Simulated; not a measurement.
# InP (F-43m): short molecular-dynamics run in Python

How do the atoms of InP (F-43m) move over a short run? The task is a short molecular-dynamics run, for InP (F-43m).

The COD entry's cell or inner coordinates are ideal or old and differ from later refinements, so a difference from it is no clean test against experiment.

Computed with an electronic-structure code through its Python package. Level of theory: DFT PBEsol, plane waves, PAW.

## (1) Starting point

Symmetry: F-43m, No. 216, cubic system. The conventional cell has a = 5.861 Å, b = 5.861 Å, c = 5.861 Å, α = 90.00°, β = 90.00°, γ = 90.00°. In (site symmetry -43m) has 4 P at 2.54 Å as nearest neighbours. Around P (site symmetry -43m) lie 4 In at 2.54 Å.

The script reads inp.cif:

```cif
data_InP
_cell_length_a 4.144353
_cell_length_b 4.144353
_cell_length_c 4.144353
_cell_angle_alpha 60.00000
_cell_angle_beta 60.00000
_cell_angle_gamma 60.00000
_symmetry_space_group_name_H-M 'P 1'
_symmetry_Int_Tables_number 1
loop_
_symmetry_equiv_pos_as_xyz
'x, y, z'
loop_
_atom_site_label
_atom_site_type_symbol
_atom_site_fract_x
_atom_site_fract_y
_atom_site_fract_z
In1 In    0.000000    0.000000    0.000000
P2 P    0.250000    0.250000    0.250000
```

## (2) The script

md_inp.py reads:

```python
# -*- coding: utf-8 -*-
"""A few tens of MD steps for InP."""

import dft as az
from ase import Atoms
from ase.io import read
from ase.neighborlist import neighbor_list
import numpy as np

config = {
    "cutoff": 470,
    "kgrid": (3, 3, 3),
    "occupations": "fixed",
    "scf_tol": 1e-07,
    "n_empty": 12,
    "n_steps": 20,
    "temperature_k": 800,
}

atoms = read("inp.cif")
xtal = az.Crystal.from_ase(atoms)

# a coarse mesh keeps each step cheap
model = (
    xtal.supercell(2, 2, 1).calculation()
    .functional(az.Functional.PBESOL)
    .basis(config["cutoff"])
    .kpoints(*config["kgrid"])
    .occupations(config["occupations"])
    .mixing("broyden", preconditioner="none")
    .scf(tolerance=config["scf_tol"], extra_bands=config["n_empty"])
    .md(az.Ensemble.NPT_LANGEVIN, timestep=1.0, steps=config["n_steps"], temperature=config["temperature_k"], friction=0.02, pressure=0, initial_velocities="maxwell_boltzmann", seed=912)
)
steps = []


def collect(event):
    if event["event"] == "md_step":
        steps.append(event["data"])


result = model.session().plan().execute(on_event=collect)
rep = result.report

print(" step   t (fs)     E_pot (eV)   E_kin (eV)    T (K)   P (GPa)")
for s in steps[::1]:
    print(f"{s['step']:5d} {s['time_fs']:8.1f} {s['lagrangian_ev']:14.4f} {s['e_kin_ev']:12.4f} {s['temperature_k']:8.1f} {s['instantaneous_pressure_gpa']:9.3f}")

temperature = np.array([s["temperature_k"] for s in steps])
print(f"mean temperature of the second half {temperature[len(steps) // 2 :].mean():.1f} K")

track = np.array([s["positions_ang"] for s in steps])
names = np.array([site.symbol for site in result.lattice.sites])
for name in sorted(set(names)):
    msd = ((track[:, names == name] - track[0, names == name]) ** 2).sum(axis=2).mean(axis=1)
    print(f"mean square displacement of {name} (A^2):", np.round(msd[:: max(len(msd) // 6, 1)], 4))

symbols = [site.symbol for site in result.lattice.sites]
pairs = np.concatenate([neighbor_list("d", Atoms(symbols, positions=s["positions_ang"], cell=result.lattice.cell_ang, pbc=True), 4.5) for s in steps[len(steps) // 2 :]])
counts, edges = np.histogram(pairs, bins=np.arange(0.5, 4.51, 0.25))
for low, count in zip(edges, counts / (len(symbols) * len(steps[len(steps) // 2 :]))):
    print(f"{low:4.2f}-{low + 0.25:4.2f} A  {count:6.2f} neighbours an atom")
```

## (3) The input behind the calls

The package turns the script's settings into the engine's input:

```yaml
crystal:
  lattice:
    - [4.144353, 0.0, 0.0]
    - [2.0721765000000003, 3.5891149802502493, 0.0]
    - [2.0721765000000003, 1.1963716600834167, 3.3838500546575636]
  atoms:
    - { symbol: In, position: [0.0, 0.0, 0.0] }
    - { symbol: P, position: [0.25000000000000006, 0.24999999999999997, 0.25] }
  supercell: [2, 2, 1]
basis:
  ecutwfc: 470.0
kpoints:
  mp_grid:
    grid: [3, 3, 3]
hamiltonian:
  xc: pbesol
scf:
  n_extra_bands: 12
  convergence:
    dr2_threshold: 1.0e-07
  mixing:
    algorithm: broyden
    preconditioner: none
  occupations:
    method: fixed
md:
  timestep: 1.0
  n_steps: 20
  ensemble: npt_langevin
  temperature: 800.0
  friction: 0.02
  pressure: 0.0
  initial_velocities: maxwell_boltzmann
  seed: 912
```

## (4) Launch

Run with:

```bash
$ python md_inp.py
```

Output:

```text
DeckWarning: md: disabling space-group detection — thermal motion breaks the input geometry's symmetry, so no spatial operation reduces the k-mesh or symmetrises the density; time reversal is kept, so that k and −k are solved as one point where they differ and the mesh holds both, and exact exchange and, on two spinor components, a DFT+U term hold to it where the run has them: on two components no moment then forms, and a state that bears one, which a typed moment (crystal.atoms[].spin; refused beside efield: under a hybrid functional) reaches, can lie lower, under hf by electronvolts; crystal.symmetry.detect: false (a key that needs symmetry detection or time reversal refuses this as the [...]
DeckWarning: md.ensemble: scf.convergence.dr2_threshold = 1e-7 eV (the SCF's general default) is looser than the 4e-8 eV advised for a trajectory that moves its cell on the stress, at its friction, temperature and timestep (5e-9 eV for each atom of the cell: 8). What an SCF threshold leaves in a stress goes as its square root, and in the free energy as the threshold itself, and one threshold admits the most on a small cell: of the crystals measured, under no hybrid functional and no lock of the moments, on runs that ended without the residual-converged pass, on stresses that held no estimate of that error, the worst erred by over 100 MPa in a component at 1e-7 eV an atom and by under 5 at [...]
 step   t (fs)     E_pot (eV)   E_kin (eV)    T (K)   P (GPa)
    0      0.0    -25063.1496       0.7239    700.0     1.127
    1      1.0    -25063.1487       0.7677    742.4     1.129
    2      2.0    -25063.1449       0.7998    773.4     1.123
    3      3.0    -25063.1378       0.7476    722.9     1.102
    4      4.0    -25063.1274       0.7414    716.9     1.128
    5      5.0    -25063.1125       0.9923    959.6     1.307
    6      6.0    -25063.0923       1.1112   1074.5     1.441
    7      7.0    -25063.0675       1.0357   1001.5     1.520
    8      8.0    -25063.0385       1.1802   1141.3     1.742
    9      9.0    -25063.0050       1.2229   1182.6     1.902
   10     10.0    -25062.9682       1.3402   1296.0     2.071
   11     11.0    -25062.9284       1.3128   1269.5     2.139
   12     12.0    -25062.8863       1.1525   1114.5     2.146
   13     13.0    -25062.8438       1.0676   1032.4     2.187
   14     14.0    -25062.8015       1.0812   1045.5     2.234
   15     15.0    -25062.7581       0.9820    949.6     2.226
   16     16.0    -25062.7134       1.0155    982.0     2.304
   17     17.0    -25062.6690       1.0314    997.4     2.337
   18     18.0    -25062.6240       0.9899    957.3     2.314
   19     19.0    -25062.5808       0.8687    840.0     2.229
   20     20.0    -25062.5404       0.8467    818.8     2.174
mean temperature of the second half 1027.6 K
mean square displacement of In (A^2): [0.     0.0001 0.0004 0.001  0.0019 0.0029 0.004 ]
mean square displacement of P (A^2): [0.     0.0007 0.0031 0.0082 0.0156 0.024  0.0335]
0.50-0.75 A    0.00 neighbours an atom
0.75-1.00 A    0.00 neighbours an atom
1.00-1.25 A    0.00 neighbours an atom
1.25-1.50 A    0.00 neighbours an atom
1.50-1.75 A    0.00 neighbours an atom
1.75-2.00 A    0.00 neighbours an atom
2.00-2.25 A    0.00 neighbours an atom
2.25-2.50 A    1.48 neighbours an atom
2.50-2.75 A    2.43 neighbours an atom
2.75-3.00 A    0.09 neighbours an atom
3.00-3.25 A    0.00 neighbours an atom
3.25-3.50 A    0.00 neighbours an atom
3.50-3.75 A    0.00 neighbours an atom
3.75-4.00 A    0.91 neighbours an atom
4.00-4.25 A    9.57 neighbours an atom
4.25-4.50 A    1.52 neighbours an atom
```

(Warnings from the package without file and line, shortened.)

Run time: 3.5 min. Hardware: 1 thread of Arm Neoverse V2, shared host; peak memory 0.67 GiB.

## (5) What the script built

The run starts from these 8 atoms:

```xyz
8
Lattice="8.289 0.000 0.000 4.144 7.178 0.000 2.072 1.196 3.384" Properties=species:S:1:pos:R:3 pbc="T T T"
In    0.000    0.000    0.000
P     2.072    1.196    0.846
In    2.072    3.589    0.000
P     4.144    4.785    0.846
In    4.144    0.000    0.000
P     6.217    1.196    0.846
In    6.217    3.589    0.000
P     8.289    4.785    0.846
```

## (6) Size and end state of the run

From the engine's report, whether the script printed it or not:

| item | value |
| --- | --- |
| SCF cycles in all | 101 |
| k-points solved | 14 |
| plane waves | 4713 |
| bands | 48 |
| valence electrons | 72 |
| free energy (eV) | -25062.54038 |
| Fermi level (eV) | 7.085 |
| lowest empty less highest filled level on the mesh, by band count (eV) | 0.467 |
| pressure (GPa; positive when compressed) | 1.72 |

## (7) The trajectory

Step by step:

| time (fs) | T (K) | change of potential energy (meV/atom) | change of conserved energy (meV/atom) | mean square move (Å²) |
| --- | --- | --- | --- | --- |
| 0.0 | 700 | 0.0 | 0.00 | 0.0000 |
| 1.0 | 742 | 0.1 | 0.00 | 0.0000 |
| 2.0 | 773 | 0.6 | -0.01 | 0.0002 |
| 3.0 | 723 | 1.5 | -0.01 | 0.0004 |
| 4.0 | 717 | 2.8 | -0.01 | 0.0007 |
| 5.0 | 960 | 4.6 | -0.02 | 0.0011 |
| 6.0 | 1075 | 7.2 | -0.03 | 0.0017 |
| 7.0 | 1002 | 10.3 | -0.03 | 0.0025 |
| 8.0 | 1141 | 13.9 | -0.03 | 0.0034 |
| 9.0 | 1183 | 18.1 | -0.03 | 0.0045 |
| 10.0 | 1296 | 22.7 | -0.03 | 0.0058 |
| 11.0 | 1270 | 27.7 | -0.02 | 0.0071 |
| 12.0 | 1115 | 32.9 | -0.02 | 0.0086 |
| 13.0 | 1032 | 38.2 | -0.01 | 0.0101 |
| 14.0 | 1046 | 43.5 | 0.00 | 0.0116 |
| 15.0 | 950 | 48.9 | -0.01 | 0.0132 |
| 16.0 | 982 | 54.5 | 0.00 | 0.0149 |
| 17.0 | 997 | 60.1 | 0.00 | 0.0166 |
| 18.0 | 957 | 65.7 | 0.00 | 0.0184 |
| 19.0 | 840 | 71.1 | 0.01 | 0.0201 |
| 20.0 | 819 | 76.2 | 0.01 | 0.0218 |

Positions (Å) and forces (eV/Å) at 20.0 fs:

```xyz
8
Lattice="8.278 0.000 0.000 4.139 7.169 0.000 2.070 1.195 3.380" Properties=species:S:1:pos:R:3:forces:R:3 pbc="T T T"
In    0.095    0.027   -0.006   -0.156   -0.443    0.774
P     2.215    1.249    0.880   -1.171   -0.196   -0.085
In    2.080    3.587   -0.025   -0.478   -0.084    0.487
P     4.066    4.639    0.937    0.895    1.267   -1.033
In    4.068   -0.016   -0.020    0.140   -0.505   -1.631
P     6.128    1.112    0.567    1.112    0.636    1.290
In    6.201    3.610    0.041    0.278   -0.171   -0.222
P     8.345    4.833    0.820   -0.620   -0.505    0.420
```

## (8) Summary of results

| quantity | value |
| --- | --- |
| free energy | -25062.5404 eV (of the supercell) |
| length of the run | 20 steps, 20 fs |
| mean temperature, second half | 1028 K |
| farthest move | 0.29 Å |
| largest change of the conserved energy | 0.03 meV/atom |

In words: The temperature swings between 700 and 1296 K, with a mean of 1028 K in the second half; 8 atoms fluctuate widely. The conserved energy stays within 0.03 meV/atom, so the time step holds. A run of 20 fs is far too short for averages. What to keep in mind:
- Of the deposited cell: the entry's cell lengths or inner coordinates differ somewhat from later room-temperature determinations.
- A small cell, a coarse mesh and a very short run: it shows the set-up and gives no equilibrium averages.
